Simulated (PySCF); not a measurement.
# C₆H₁₄O: a tour of settings, part 2 of 2

PySCF 2.14.0. Atoms count from 0.

## 6. J couplings: OLYP/6-31G*

Job settings and geometry (Å):

```
{"job": {"kind": "j", "xc": "OLYP", "basis": "6-31G*", "scf": {"conv": 1e-08}}, "charge": 0, "multiplicity": 1}
C     -2.960160     0.653152     0.509920
C     -1.440836     0.745200     0.566735
C     -0.780985    -0.114944    -0.508097
C      0.747136    -0.056174    -0.437323
C      1.376912    -0.778405    -1.631905
O      1.125389    -0.641753     0.797998
C      2.419298    -0.326621     1.233789
H     -3.286593    -0.373006     0.662817
H     -3.409732     1.275134     1.280568
H     -3.326935     0.987381    -0.458650
H     -1.135177     1.786182     0.434340
H     -1.086678     0.412910     1.543238
H     -1.085212    -1.154306    -0.376727
H     -1.101996     0.216648    -1.497195
H      1.070413     0.999666    -0.447300
H      1.090641    -1.827118    -1.618979
H      1.034706    -0.327687    -2.559378
H      2.461765    -0.712005    -1.598716
H      2.515472    -0.746073     2.233807
H      3.193706    -0.761251     0.590975
H      2.569945     0.760013     1.279610
```

With the program's defaults for keys left out, this is: OLYP/6-31G* indirect spin-spin coupling, non-relativistic, gas phase.

What it wrote:

```text
final grid: 153664 points
cycle   1  E = -311.9704302901  dE =  3.516e-01  |g| = 7.953e-01  |ddm| = 3.825e+00
cycle   2  E = -311.6744557693  dE =  2.960e-01  |g| = 1.396e+00  |ddm| = 2.918e+00
cycle   3  E = -312.1184473006  dE = -4.440e-01  |g| = 2.091e-01  |ddm| = 2.149e+00
cycle   4  E = -312.1275703788  dE = -9.123e-03  |g| = 5.002e-02  |ddm| = 2.343e-01
cycle   5  E = -312.1281057674  dE = -5.354e-04  |g| = 9.185e-03  |ddm| = 4.877e-02
cycle   6  E = -312.1281246497  dE = -1.888e-05  |g| = 3.580e-03  |ddm| = 1.411e-02
cycle   7  E = -312.1281277983  dE = -3.149e-06  |g| = 7.095e-04  |ddm| = 4.009e-03
cycle   8  E = -312.1281279222  dE = -1.239e-07  |g| = 1.414e-04  |ddm| = 9.342e-04
cycle   9  E = -312.1281279274  dE = -5.181e-09  |g| = 3.735e-05  |ddm| = 2.225e-04
converged SCF energy = -312.1281279274

Indirect spin-spin couplings (Hz)
  i      j    bonds     total        FC       PSO       DSO        SD
  0 C    1 C    1     41.829    41.867    -0.217     0.179         -
  0 C    2 C    2      0.139     0.266    -0.144     0.017         -
  0 C    3 C    3      5.635     5.663     0.015    -0.043         -
  0 C    7 H    1    136.306   134.699     0.923     0.685         -
  0 C    8 H    1    134.110   132.471     0.983     0.655         -
  0 C    9 H    1    135.386   133.759     0.943     0.684         -
  0 C   10 H    2     -2.979    -2.948     0.152    -0.184         -
  0 C   11 H    2     -3.096    -3.067     0.144    -0.173         -
  0 C   12 H    3      2.079     2.050    -0.022     0.052         -
  0 C   13 H    3      2.038     2.017    -0.008     0.029         -
  0 C   14 H    4     -0.348    -0.303     0.137    -0.183         -
  0 C   17 H    5      0.163     0.231     0.161    -0.229         -
  1 C    2 C    1     44.738    45.002    -0.496     0.232         -
  1 C    3 C    2     -0.315    -0.256    -0.112     0.053         -
  1 C    4 C    3      3.938     3.972     0.021    -0.055         -
  1 C    5 O    3     -1.197    -1.253     0.082    -0.025         -
  1 C    7 H    2     -3.232    -3.240     0.164    -0.156         -
  1 C    8 H    2     -2.668    -2.651     0.158    -0.175         -
  1 C    9 H    2     -3.505    -3.496     0.150    -0.159         -
  1 C   10 H    1    139.673   137.986     0.719     0.968         -
  1 C   11 H    1    144.738   143.180     0.571     0.987         -
  1 C   12 H    2     -2.593    -2.630     0.078    -0.040         -
  1 C   13 H    2     -3.165    -3.163     0.064    -0.066         -
  1 C   14 H    3      3.104     2.977    -0.051     0.178         -
  1 C   15 H    4     -0.221    -0.164     0.153    -0.210         -
  1 C   17 H    4      1.206     1.294     0.191    -0.279         -
  2 C    3 C    1     50.099    50.581    -0.764     0.282         -
  2 C    4 C    2      1.699     1.829    -0.157     0.026         -
  2 C    5 O    2     -8.357    -8.417     0.091    -0.031         -
  2 C    6 C    3      4.359     4.399     0.043    -0.084         -
  2 C    7 H    3      2.070     2.044    -0.050     0.076         -
  2 C    8 H    3      9.407     9.570     0.222    -0.386         -
  2 C    9 H    3      1.976     1.945    -0.045     0.076         -
  2 C   10 H    2     -2.506    -2.494     0.026    -0.038         -
  2 C   11 H    2     -3.453    -3.485     0.037    -0.005         -
  2 C   12 H    1    143.799   142.204     0.508     1.087         -
  2 C   13 H    1    141.049   139.364     0.629     1.056         -
  2 C   14 H    2     -1.342    -1.337    -0.038     0.033         -
  2 C   15 H    3      2.346     2.317    -0.067     0.096         -
  2 C   16 H    3      1.026     0.983    -0.060     0.103         -
  2 C   17 H    3      7.738     7.904     0.222    -0.388         -
  2 C   18 H    4     -0.248    -0.152     0.202    -0.298         -
  2 C   19 H    4     -0.234    -0.130     0.199    -0.302         -
  2 C   20 H    4     -0.252    -0.201     0.143    -0.194         -
  3 C    4 C    1     45.926    46.311    -0.631     0.246         -
  3 C    5 O    1     18.057    18.121     0.100    -0.164         -
  3 C    6 C    2     -2.210    -1.973    -0.218    -0.019         -
  3 C    7 H    4     -0.261    -0.224     0.114    -0.151         -
  3 C    8 H    4      0.956     1.030     0.152    -0.225         -
  3 C    9 H    4     -0.235    -0.187     0.091    -0.140         -
  3 C   10 H    3      2.050     2.014    -0.144     0.180         -
  3 C   11 H    3      1.317     1.300    -0.129     0.146         -
  3 C   12 H    2     -4.533    -4.553    -0.081     0.102         -
  3 C   13 H    2      0.376     0.326    -0.041     0.090         -
  3 C   14 H    1    152.031   150.925    -0.243     1.349         -
  3 C   15 H    2     -4.296    -4.259    -0.060     0.023         -
  3 C   16 H    2      0.252     0.201     0.032     0.018         -
  3 C   17 H    2     -3.870    -3.786    -0.083     0.000         -
  3 C   18 H    3      9.671     9.936     0.275    -0.539         -
  3 C   19 H    3      0.478     0.566    -0.068    -0.020         -
  3 C   20 H    3      3.072     3.074    -0.095     0.092         -
  4 C    5 O    2     -1.480    -1.676     0.202    -0.006         -
  4 C    6 C    3      0.313     0.307     0.019    -0.012         -
  4 C    8 H    5      0.233     0.297     0.158    -0.222         -
  4 C   10 H    4     -0.307    -0.258     0.138    -0.187         -
  4 C   11 H    4     -0.398    -0.317     0.175    -0.256         -
  4 C   12 H    3      1.727     1.728    -0.045     0.044         -
  4 C   13 H    3      1.663     1.606    -0.063     0.120         -
  4 C   14 H    2      1.609     1.663     0.005    -0.059         -
  4 C   15 H    1    139.545   137.956     0.797     0.792         -
  4 C   16 H    1    135.299   133.622     0.914     0.763         -
  4 C   17 H    1    135.133   133.437     0.912     0.784         -
  4 C   18 H    4     -0.462    -0.342     0.219    -0.339         -
  4 C   19 H    4      0.293     0.177    -0.085     0.201         -
  4 C   20 H    4      0.484     0.515     0.120    -0.150         -
  5 O    6 C    1     17.045    17.316    -0.147    -0.125         -
  5 O    9 H    5     -0.341    -0.376    -0.067     0.102         -
  5 O   12 H    3     -2.187    -1.959    -0.102    -0.125         -
  5 O   13 H    3     -8.178    -8.317    -0.082     0.221         -
  5 O   14 H    2     -1.671    -1.324    -0.379     0.032         -
  5 O   15 H    3     -0.748    -0.707     0.002    -0.042         -
  5 O   16 H    3     -3.885    -4.146     0.022     0.239         -
  5 O   17 H    3     -0.613    -0.606    -0.013     0.006         -
  5 O   18 H    2    -12.274   -11.720    -0.606     0.052         -
  5 O   19 H    2     -2.637    -2.215    -0.536     0.114         -
  5 O   20 H    2     -2.054    -1.605    -0.558     0.109         -
  6 C   12 H    4     -0.387    -0.280     0.225    -0.332         -
  6 C   13 H    4      1.213     1.346     0.243    -0.376         -
  6 C   14 H    3      3.964     3.903    -0.053     0.114         -
  6 C   17 H    4      0.241     0.175    -0.133     0.198         -
  6 C   18 H    1    146.217   145.259     0.145     0.813         -
  6 C   19 H    1    142.992   141.997     0.142     0.854         -
  6 C   20 H    1    141.862   140.861     0.144     0.857         -
  7 H    8 H    2    -16.025   -14.887     1.477    -2.615         -
  7 H    9 H    2    -15.642   -14.548     1.423    -2.517         -
  7 H   10 H    3     12.162    13.331     1.616    -2.784         -
  7 H   11 H    3      3.143     3.447     0.045    -0.349         -
  7 H   12 H    4      0.365    -0.097    -1.028     1.490         -
  7 H   13 H    4     -0.403    -0.127     0.172    -0.448         -
  7 H   14 H    5     -0.269     0.095     0.667    -1.031         -
  7 H   16 H    6     -0.165     0.002     0.321    -0.488         -
  7 H   17 H    6     -0.252     0.038     0.529    -0.819         -
  7 H   18 H    7     -0.153    -0.001     0.249    -0.402         -
  7 H   19 H    7     -0.251     0.005     0.456    -0.711         -
  7 H   20 H    7     -0.222     0.001     0.393    -0.616         -
  8 H    9 H    2    -15.855   -14.719     1.481    -2.617         -
  8 H   10 H    3      2.735     3.073     0.063    -0.401         -
  8 H   11 H    3      2.801     3.133     0.056    -0.388         -
  8 H   12 H    4     -0.782    -0.199     0.822    -1.405         -
  8 H   13 H    4     -0.830    -0.240     0.841    -1.431         -
  8 H   14 H    5     -0.349    -0.103     0.458    -0.704         -
  8 H   15 H    6     -0.249     0.032     0.519    -0.800         -
  8 H   16 H    6     -0.251     0.013     0.479    -0.743         -
  8 H   18 H    7     -0.175    -0.006     0.271    -0.440         -
  8 H   19 H    7     -0.291    -0.005     0.498    -0.784         -
  9 H   10 H    3      3.051     3.389     0.097    -0.435         -
  9 H   11 H    3     12.564    13.716     1.594    -2.747         -
  9 H   12 H    4     -0.369    -0.118     0.116    -0.367         -
  9 H   13 H    4      0.356    -0.074    -0.960     1.389         -
  9 H   17 H    6     -0.270     0.003     0.493    -0.765         -
  9 H   18 H    7     -0.282    -0.004     0.480    -0.758         -
  9 H   19 H    7     -0.275     0.005     0.507    -0.787         -
  9 H   20 H    7     -0.204    -0.000     0.373    -0.576         -
 10 H   11 H    2    -15.503   -14.731     1.046    -1.817         -
 10 H   12 H    3     10.547    11.623     1.539    -2.615         -
 10 H   13 H    3      3.004     3.208    -0.054    -0.150         -
 10 H   14 H    4      0.455    -0.176    -1.285     1.916         -
 10 H   15 H    5     -0.272     0.132     0.722    -1.126         -
 10 H   17 H    5     -0.424    -0.123     0.530    -0.830         -
 10 H   18 H    6     -0.264    -0.006     0.350    -0.608         -
 10 H   19 H    6     -0.309     0.017     0.533    -0.859         -
 10 H   20 H    6      0.179     0.029    -0.320     0.470         -
 11 H   12 H    3      2.969     3.132    -0.136    -0.027         -
 11 H   13 H    3     10.899    11.977     1.531    -2.610         -
 11 H   14 H    4     -0.253    -0.162    -0.121     0.030         -
 11 H   15 H    5     -0.251     0.020     0.489    -0.760         -
 11 H   16 H    5     -0.370     0.037     0.725    -1.132         -
 11 H   17 H    5     -0.484    -0.110     0.692    -1.066         -
 11 H   19 H    6     -0.372    -0.022     0.619    -0.969         -
 12 H   13 H    2    -15.834   -15.120     0.995    -1.709         -
 12 H   14 H    3      8.577     9.628     1.479    -2.530         -
 12 H   15 H    4      0.395    -0.067    -1.021     1.483         -
 12 H   16 H    4     -0.365    -0.075     0.206    -0.495         -
 12 H   17 H    4     -0.942    -0.351     0.853    -1.443         -
 12 H   18 H    5     -0.379    -0.049     0.548    -0.878         -
 12 H   19 H    5     -0.387    -0.010     0.610    -0.987         -
 12 H   20 H    5     -0.475     0.013     0.825    -1.313         -
 13 H   14 H    3      0.885     1.070    -0.046    -0.139         -
 13 H   15 H    4     -0.288    -0.121    -0.028    -0.138         -
 13 H   16 H    4      0.879     0.315    -1.190     1.753         -
 13 H   18 H    5     -0.320     0.214     0.915    -1.449         -
 13 H   19 H    5     -0.566    -0.139     0.743    -1.169         -
 13 H   20 H    5     -0.529    -0.160     0.623    -0.993         -
 14 H   15 H    3      9.808    10.907     1.510    -2.608         -
 14 H   16 H    3      1.072     1.255    -0.080    -0.103         -
 14 H   17 H    3      3.384     3.573    -0.161    -0.028         -
 14 H   18 H    4     -1.211    -0.488     0.944    -1.666         -
 14 H   19 H    4      0.290     0.537     0.054    -0.301         -
 14 H   20 H    4      0.739     0.030    -1.452     2.162         -
 15 H   16 H    2    -16.327   -15.276     1.337    -2.387         -
 15 H   17 H    2    -15.471   -14.466     1.282    -2.287         -
 15 H   18 H    5     -0.335     0.093     0.588    -1.015         -
 15 H   20 H    5     -0.572    -0.019     0.839    -1.392         -
 16 H   17 H    2    -16.612   -15.596     1.341    -2.357         -
 16 H   18 H    5     -0.668    -0.044     0.970    -1.594         -
 16 H   19 H    5     -0.497    -0.129     0.535    -0.903         -
 16 H   20 H    5     -0.465    -0.073     0.566    -0.957         -
 17 H   18 H    5     -0.540    -0.100     0.564    -1.004         -
 17 H   19 H    5      0.424    -0.554    -1.604     2.582         -
 18 H   19 H    2    -13.559   -12.385     1.193    -2.367         -
 18 H   20 H    2    -14.268   -13.067     1.191    -2.392         -
 19 H   20 H    2    -10.348    -9.270     1.110    -2.188         -
```

Wall time 34 s (1 thread of Arm Neoverse N1, shared host); peak memory 0.5 GiB.

This basis has no tight s functions, so the Fermi-contact terms are rough.

A choice of the couplings up to four bonds, sorted by the number of bonds, with means over like pairs; isotopes 13C, 1H, 17O:

| pair | bonds | J (Hz) | Fermi contact (Hz) | dihedral (°) |
| --- | --- | --- | --- | --- |
| C3–H14 | 1 | 152.0 | 150.9 | – |
| C1–H11 | 1 | 144.7 | 143.2 | – |
| C2–H12 | 1 | 143.8 | 142.2 | – |
| C6–H18 | 1 | 143.7 | 142.7 | – |
| C2–H13 | 1 | 141.0 | 139.4 | – |
| C1–H10 | 1 | 139.7 | 138.0 | – |
| C4–H15 | 1 | 136.7 | 135.0 | – |
| C0–H7 | 1 | 135.3 | 133.6 | – |
| C2–C3 | 1 | 50.1 | 50.6 | – |
| H15–H16 | 2 | -16.1 | -15.1 | – |
| H7–H8 | 2 | -15.8 | -14.7 | – |
| H12–H13 | 2 | -15.8 | -15.1 | – |
| H10–H11 | 2 | -15.5 | -14.7 | – |
| H18–H19 | 2 | -12.7 | -11.6 | – |
| C2–O5 | 2 | -8.4 | -8.4 | – |
| O5–H18 | 2 | -5.7 | -5.2 | – |
| C3–H12 | 2 | -4.5 | -4.6 | – |
| C2–H11 | 2 | -3.5 | -3.5 | – |
| H11–H13 | 3 | 10.9 | 12.0 | -179 |
| H10–H12 | 3 | 10.5 | 11.6 | 180 |
| H12–H14 | 3 | 8.6 | 9.6 | -173 |
| O5–H13 | 3 | -8.2 | -8.3 | -173 |
| H7–H11 | 3 | 6.2 | 6.8 | – |
| H7–H10 | 3 | 6.0 | 6.6 | – |
| C0–C3 | 3 | 5.6 | 5.7 | -179 |
| H14–H15 | 3 | 4.8 | 5.2 | – |
| C2–H7 | 3 | 4.5 | 4.5 | – |
| C6–H13 | 4 | 1.2 | 1.3 | – |

The spin-dipole term was not solved, so all couplings lack that part.

The response was solved for the nuclei of C, H alone, so couplings that need other nuclei can be missing.

Quadrupole couplings from the field gradients of the same density:

| atom | isotope | eQq/h (MHz) | η |
| --- | --- | --- | --- |
| O5 | 17O | 10.9 | 0.97 |

Shifts (PBE0/pcSseg-1, scaled to CDCl3) and these couplings together give the proton spectrum at 500 MHz below.

¹H NMR δ 3.43 (s, 3H), 2.94 (m, 1H), 1.91 (m, 1H), 1.36 (m, 1H), 1.16 (d, J = 4.8 Hz, 3H), 1.15 (m, 1H), 1.10 (m, 1H), 1.04 (t, J = 6.1 Hz, 3H).

## 7. Outcome

The summary covers parts 1 to 2.

| quantity | value |
| --- | --- |
| ¹³C shifts against TMS (PBE0/pcSseg-1) | 82.4, 58.8, 45.4, 24.9, 20.1, 16.9 ppm |
| ¹H shifts against TMS (PBE0/pcSseg-1, means over atoms taken as alike) | 3.53, 3.00, 1.91, 1.33, 1.12, 1.11, 1.06, 0.99 ppm |
| ¹⁷O shifts against H2O (PBE0/pcSseg-1) | 45.5 ppm |
| lowest singlet (PBE0/def2-SVPD) | 6.94 eV (179 nm), f = 0.008 |
| brightest single state of those computed | state 3, 7.63 eV, f = 0.021 |
| lowest triplet | 6.81 eV |
| largest coupling of the table (OLYP/6-31G*) | ¹J(C,H) C3–H14, 152.0 Hz |
| property runs in this session | 5, of which 2 failed and 0 gave unsound results |

**Reading.** Single values in the summary come from the first run of each kind that ended normally (PBE0/pcSseg-1; PBE0/def2-SVPD; OLYP/6-31G*), which need not be the best level. The most deshielded carbon is C3 (sp3 CH bonded to O), at 82.4 ppm: pulled downfield by the heteroatom. The most deshielded hydrogen is H18, H19, H20 (mean) (hydrogen on a methyl carbon bonded to O), at 3.53 ppm: its carbon carries O, an electronegative neighbour. At PBE0/pcSseg-1: The widest tensor belongs to O5: span 100 ppm, with a paramagnetic part of -110 ppm. The first singlet state (HOMO→LUMO 0.94) lies at 6.94 eV and is weak; of the 6 states computed, the strongest absorption comes from state 3 at 7.63 eV. The lowest triplet lies 0.14 eV below the lowest singlet (triplets in Tamm-Dancoff, singlets in full TDDFT). States above −ε(HOMO) lie where TDDFT describes them poorly and they hang on the basis; the brightest is among them. In the run at OLYP/6-31G*, the largest coupling of the table is C3–H14, 152.0 Hz, of which the Fermi-contact term gives 150.9 Hz. Couplings across rotatable bonds belong to this one conformer; where others are populated, the observed values are averages. Couplings from bases without tight functions are rough.
